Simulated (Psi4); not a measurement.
**B3LYP/6-31G(d) (Cartesian functions) run of BH3O3 (boric acid)**

Aim: the energy change on altering one bond length of BH3O3 (boric acid) at B3LYP/6-31G* (Cartesian functions), from 2 runs. Input form: a Python script.

Program for the calculation: Psi4 1.11.

5 further runs of the same task are left out: 1 that didn't finish, 4 set aside as unsound or not needed.

## (1) The structure to begin with

BH3O3 has 7 atoms, charge 0, and is taken as a singlet. As SMILES, `OB(O)O`. The coordinates come from a PBE0-D4/def2-TZVP relaxation. This is a higher conformer, about 20 kJ/mol above the lowest found by a separate search.

Bond lengths: O1–B2 1.367 Å, B2–O3 1.360 Å, B2–O4 1.376 Å, O1–H5 0.957 Å, O3–H6 0.959 Å, O4–H7 0.957 Å. Angles: O1–B2–O3 116.5°, O1–B2–O4 125.2°, O3–B2–O4 118.3°, B2–O1–H5 115.3°, B2–O3–H6 111.6°, B2–O4–H7 115.8°.

## (2) A single-point energy at B3LYP/6-31G(d) (Cartesian functions)

The input, bh3o3.xyz:

```xyz
7
BH3O3
O     -1.109700     0.802600     0.321900
B     -0.012200    -0.006800     0.228700
O      0.501200    -0.469300     1.400100
O      0.600700    -0.381300    -0.945400
H     -1.457400     1.118600    -0.511500
H      1.266800    -1.028200     1.254500
H      0.210500    -0.035700    -1.748300
```

The input, job.py:

```python
import psi4

psi4.set_memory(1600000000)
psi4.set_num_threads(1)
psi4.set_output_file('output.dat', False)

with open('bh3o3.xyz') as f:
    atoms = ''.join(f.readlines()[2:])
m = psi4.geometry('0 1\n' + atoms + 'symmetry c1\nno_reorient\nno_com')

psi4.set_options({
    'reference': 'rks',
    'puream': False,
    'e_convergence': 1e-09,
    'd_convergence': 1e-08,
    'scf_type': 'pk',
    'dft_radial_points': 99,
    'dft_spherical_points': 590,
})

energy_value, wavefunction = psi4.energy('b3lyp/6-31G*', molecule=m, return_wfn=True)
psi4.oeprop(wavefunction, 'LOWDIN_CHARGES', 'MAYER_INDICES', 'WIBERG_LOWDIN_INDICES', title='B3LYP')
print(f'b3lyp/6-31G* energy: {energy_value:.10f} Eh')
```

On the command line:

```console
$ python job.py
```

output.dat:

```text
Psi4 1.11 release

   => Loading Basis Set <=

    Name: 6-31G*
    Role: ORBITAL
    Keyword: BASIS

         ---------------------------------------------------------
                                   SCF
                              RKS Reference
                        1 Threads,   1525 MiB Core
         ---------------------------------------------------------

  ==> Geometry <==

    Molecular point group: c1
    Full point group: C1

    Geometry (in Angstrom), charge = 0, multiplicity = 1:

       Center              X                  Y                   Z               Mass
    ------------   -----------------  -----------------  -----------------  -----------------
         O           -1.109700000000     0.802600000000     0.321900000000    15.994914619570
         B           -0.012200000000    -0.006800000000     0.228700000000    11.009305360000
         O            0.501200000000    -0.469300000000     1.400100000000    15.994914619570
         O            0.600700000000    -0.381300000000    -0.945400000000    15.994914619570
         H           -1.457400000000     1.118600000000    -0.511500000000     1.007825032230
         H            1.266800000000    -1.028200000000     1.254500000000     1.007825032230
         H            0.210500000000    -0.035700000000    -1.748300000000     1.007825032230

  Running in c1 symmetry.

  Rotational constants: A =      0.32676  B =      0.31811  C =      0.16119 [cm^-1]
  Rotational constants: A =   9795.93330  B =   9536.58707  C =   4832.26032 [MHz]
  Nuclear repulsion =  116.229634474461250

  Charge       = 0
  Multiplicity = 1
  Electrons    = 32
  Nalpha       = 16
  Nbeta        = 16

  ==> Algorithm <==

  SCF Algorithm Type is PK.
  DIIS enabled.
  MOM disabled.
  Fractional occupation disabled.
  Guess Type is SAD.
  Energy threshold   = 1.00e-09
  Density threshold  = 1.00e-08
  Integral threshold = 1.00e-12

  ==> Primary Basis <==

  Basis Set: 6-31G*
    Blend: 6-31G*
    Number of shells: 30
    Number of basis functions: 66
    Number of Cartesian functions: 66
    Spherical Harmonics?: false
    Max angular momentum: 2

  ==> DFT Potential <==

   => LibXC <=

    Version 7.1.2

   => Composite Functional: B3LYP <=

    B3LYP Hyb-GGA Exchange-Correlation Functional

    Deriv               =              1
    GGA                 =           TRUE
    Meta                =          FALSE

    Exchange Hybrid     =           TRUE
    MP2 Hybrid          =          FALSE

   => Exchange Functionals <=

    0.0800   Slater exchange
    0.7200         Becke 88

   => Exact (HF) Exchange <=

    0.2000               HF

   => Correlation Functionals <=

    0.1900   Vosko, Wilk & Nusair (VWN5_RPA)
    0.8100   Lee, Yang & Parr

   => LibXC Density Thresholds  <==

    XC_HYB_GGA_XC_B3LYP:  1.00E-15

   => Molecular Quadrature <=

    Radial Scheme          =       TREUTLER
    Pruning Scheme         =           NONE
    Nuclear Scheme         =       TREUTLER

    Blocking Scheme        =         OCTREE
    BS radius alpha        =              1
    Pruning alpha          =              1
    Radial Points          =             99
    Spherical Points       =            590
    Total Points           =         387622
    Total Blocks           =           2840
    Max Points             =            256
    Max Functions          =             65
    Weights Tolerance      =       1.00E-15

  ==> Integral Setup <==

  Using in-core PK algorithm.
   Calculation information:
      Number of atoms:                   7
      Number of AO shells:              30
      Number of primitives:             72
      Number of atomic orbitals:        66
      Number of basis functions:        66

      Integral cutoff                 1.00e-12
      Number of threads:                 1

  Performing in-core PK
  Using 4890732 doubles for integral storage.
  We computed 105986 shell quartets total.
  Whereas there are 108345 unique shell quartets.

  ==> DiskJK: Disk-Based J/K Matrices <==

    J tasked:                  Yes
    K tasked:                  Yes
    wK tasked:                  No
    Memory [MiB]:              476
    Schwarz Cutoff:          1E-12

  Cached 100.0% of DFT collocation blocks in 0.652 [GiB].

  Minimum eigenvalue in the overlap matrix is 9.0218154162E-03.
  Reciprocal condition number of the overlap matrix is 1.3847075090E-03.
    Using symmetric orthogonalization.

  ==> Pre-Iterations <==

  SCF Guess: Superposition of Atomic Densities via on-the-fly atomic UHF (no occupation information).

   -------------------------
    Irrep   Nso     Nmo
   -------------------------
     A         66      66
   -------------------------
    Total      66      66
   -------------------------

  ==> Iterations <==

                        Total Energy        Delta E     RMS |[F,P]|

   @RKS iter SAD:  -251.88122275306515   -2.51881e+02   0.00000e+00
   @RKS iter   1:  -252.10926034694066   -2.28038e-01   1.49941e-02 DIIS/ADIIS
   @RKS iter   2:  -251.78197009655858    3.27290e-01   2.07466e-02 DIIS/ADIIS
   @RKS iter   3:  -252.46487737576399   -6.82907e-01   9.16930e-04 DIIS/ADIIS
   @RKS iter   4:  -252.46580840718394   -9.31031e-04   5.97345e-04 DIIS/ADIIS
   @RKS iter   5:  -252.46633083536406   -5.22428e-04   1.61888e-04 DIIS/ADIIS
   @RKS iter   6:  -252.46637417897020   -4.33436e-05   1.83402e-05 DIIS
   @RKS iter   7:  -252.46637469589766   -5.16927e-07   6.52573e-06 DIIS
   @RKS iter   8:  -252.46637475733650   -6.14388e-08   1.59239e-06 DIIS
   @RKS iter   9:  -252.46637476135885   -4.02235e-09   1.51803e-07 DIIS
   @RKS iter  10:  -252.46637476139901   -4.01599e-11   1.11801e-08 DIIS
   @RKS iter  11:  -252.46637476139932   -3.12639e-13   1.12912e-09 DIIS
  Energy and wave function converged.

  ==> Post-Iterations <==

   Electrons on quadrature grid:
      Ntotal   =   31.9999995856 ; deviation = -4.144e-07

    Orbital Energies [Eh]
    ---------------------

    Doubly Occupied:

       1A    -19.159191     2A    -19.152974     3A    -19.142148
       4A     -6.804876     5A     -1.046795     6A     -1.005169
       7A     -0.999378     8A     -0.584426     9A     -0.557181
      10A     -0.487134    11A     -0.419624    12A     -0.399512
      13A     -0.357033    14A     -0.338142    15A     -0.318165
      16A     -0.305830

    Virtual:

      17A      0.038437    18A      0.105176    19A      0.108993
      20A      0.114902    21A      0.209938    22A      0.318955
      23A      0.343426    24A      0.418102    25A      0.553536
      26A      0.559908    27A      0.587974    28A      0.780606
      29A      0.803888    30A      0.844753    31A      0.900066
      32A      0.907850    33A      0.926292    34A      0.967606
      35A      1.010905    36A      1.083051    37A      1.085857
      38A      1.177690    39A      1.214335    40A      1.226209
      41A      1.284133    42A      1.414892    43A      1.508695
      44A      1.517100    45A      1.589656    46A      1.659514
      47A      1.720976    48A      1.733954    49A      1.748430
      50A      1.754989    51A      1.834700    52A      2.066140
      53A      2.314638    54A      2.384592    55A      2.404890
      56A      2.414524    57A      2.439676    58A      2.645417
      59A      2.649661    60A      2.861042    61A      2.870609
      62A      2.926832    63A      3.564685    64A      3.769974
      65A      3.889914    66A      4.022228

    Final Occupation by Irrep:
              A
    DOCC [    16 ]
    NA   [    16 ]
    NB   [    16 ]

  @RKS Final Energy:  -252.46637476139932

   => Energetics <=

    Nuclear Repulsion Energy =            116.2296344744612497
    One-Electron Energy =                -577.1777178113617310
    Two-Electron Energy =                 233.6303938563436873
    DFT Exchange-Correlation Energy =     -25.1486852808425319
    Empirical Dispersion Energy =           0.0000000000000000
    VV10 Nonlocal Energy =                  0.0000000000000000
    Total Energy =                       -252.4663747613993223

Computation Completed

Properties will be evaluated at   0.000000,   0.000000,   0.000000 [a0]

Properties computed using the SCF density matrix

 Multipole Moments:

 ------------------------------------------------------------------------------------
     Multipole            Electronic (a.u.)      Nuclear  (a.u.)        Total (a.u.)
 ------------------------------------------------------------------------------------

 L = 1.  Multiply by 2.5417464519 to convert [e a0] to [Debye]
 Dipole X            :          0.2007048           -0.1955867            0.0051181
 Dipole Y            :          0.7678281           -0.6865375            0.0812906
 Dipole Z            :        -13.2319310           12.0016506           -1.2302804
 Magnitude           :                                                    1.2329737

 ------------------------------------------------------------------------------------

	total time  =         13 seconds =       0.22 minutes

Properties will be evaluated at   0.000000,   0.000000,   0.000000 [a0]

Properties computed using the B3LYP density matrix

  Lowdin Charges: (a.u.)
   Center  Symbol    Alpha    Beta     Spin     Total
       1     O     4.18066  4.18066  0.00000 -0.36133
       2     B     2.48337  2.48337  0.00000  0.03326
       3     O     4.17704  4.17704  0.00000 -0.35408
       4     O     4.19440  4.19440  0.00000 -0.38880
       5     H     0.32281  0.32281  0.00000  0.35438
       6     H     0.31843  0.31843  0.00000  0.36315
       7     H     0.32329  0.32329  0.00000  0.35342

  Total alpha = 16.00000, Total beta = 16.00000, Total charge =  0.00000

  Mayer Bond Indices:

  Irrep: 1 Size: 7 x 7

                 1                   2                   3                   4                   5

    1     0.00000000000000     1.20552400655193     0.01480086484433     0.00469080183588     0.78680577150378
    2     1.20552400655193     0.00000000000000     1.22534909417786     1.17154674669320     0.01363112977774
    3     0.01480086484433     1.22534909417786     0.00000000000000     0.00814413457423     0.00275517255725
    4     0.00469080183588     1.17154674669320     0.00814413457423     0.00000000000000     0.00294618287915
    5     0.78680577150378     0.01363112977774     0.00275517255725     0.00294618287915     0.00000000000000
    6     0.00207074966217     0.01169938282754     0.78072645022254     0.00533009257521     0.00222311048154
    7     0.00376112576857     0.01334708680321     0.00862639503525     0.78230181430996     0.00316209231098

                 6                   7

    1     0.00207074966217     0.00376112576857
    2     0.01169938282754     0.01334708680321
    3     0.78072645022254     0.00862639503525
    4     0.00533009257521     0.78230181430996
    5     0.00222311048154     0.00316209231098
    6     0.00000000000000     0.00024149942040
    7     0.00024149942040     0.00000000000000

  Atomic Valences:

 #  #
 Irrep: 1
      1:    2.017653320166664
      2:    3.641097446831479
      3:    2.040402111411455
      4:    1.974959772867636
      5:    0.811523459510436
      6:    0.802291285189395
      7:    0.811440013648389

  Wiberg Bond Indices using Orthogonal Lowdin Orbitals:

  Irrep: 1 Size: 7 x 7

                 1                   2                   3                   4                   5

    1     0.00000000000000     1.41576644623944     0.06199250543438     0.07729670974753     0.84036003319210
    2     1.41576644623944     0.00000000000000     1.42972969183242     1.37940918407005     0.03338603041407
    3     0.06199250543438     1.42972969183242     0.00000000000000     0.07648912792387     0.00848497630515
    4     0.07729670974753     1.37940918407005     0.07648912792387     0.00000000000000     0.00552370580328
    5     0.84036003319210     0.03338603041407     0.00848497630515     0.00552370580328     0.00000000000000
    6     0.00816257391121     0.03558867686002     0.83352729187048     0.00668499421664     0.00111883116289
    7     0.00554916413364     0.03521940831517     0.01136444317260     0.83772589338367     0.00148603753070

                 6                   7

    1     0.00816257391121     0.00554916413364
    2     0.03558867686002     0.03521940831517
    3     0.83352729187048     0.01136444317260
    4     0.00668499421664     0.83772589338367
    5     0.00111883116289     0.00148603753070
    6     0.00000000000000     0.00056615357978
    7     0.00056615357978     0.00000000000000

  Atomic Valences:

 #  #
 Irrep: 1
      1:    2.409127432658295
      2:    4.329099437731162
      3:    2.421588036538886
      4:    2.383129615145021
      5:    0.890359614408185
      6:    0.885648521601007
      7:    0.891911100115553
```

The script printed:

```text
b3lyp/6-31G* energy: -252.4663747614 Eh
```

Wall time 14 s (1 thread of Intel Xeon Platinum 8259CL at 2.50GHz (Skylake/Cascade Lake), shared host); peak memory 0.94 GiB.

(Part 1 of 2 ends here.)
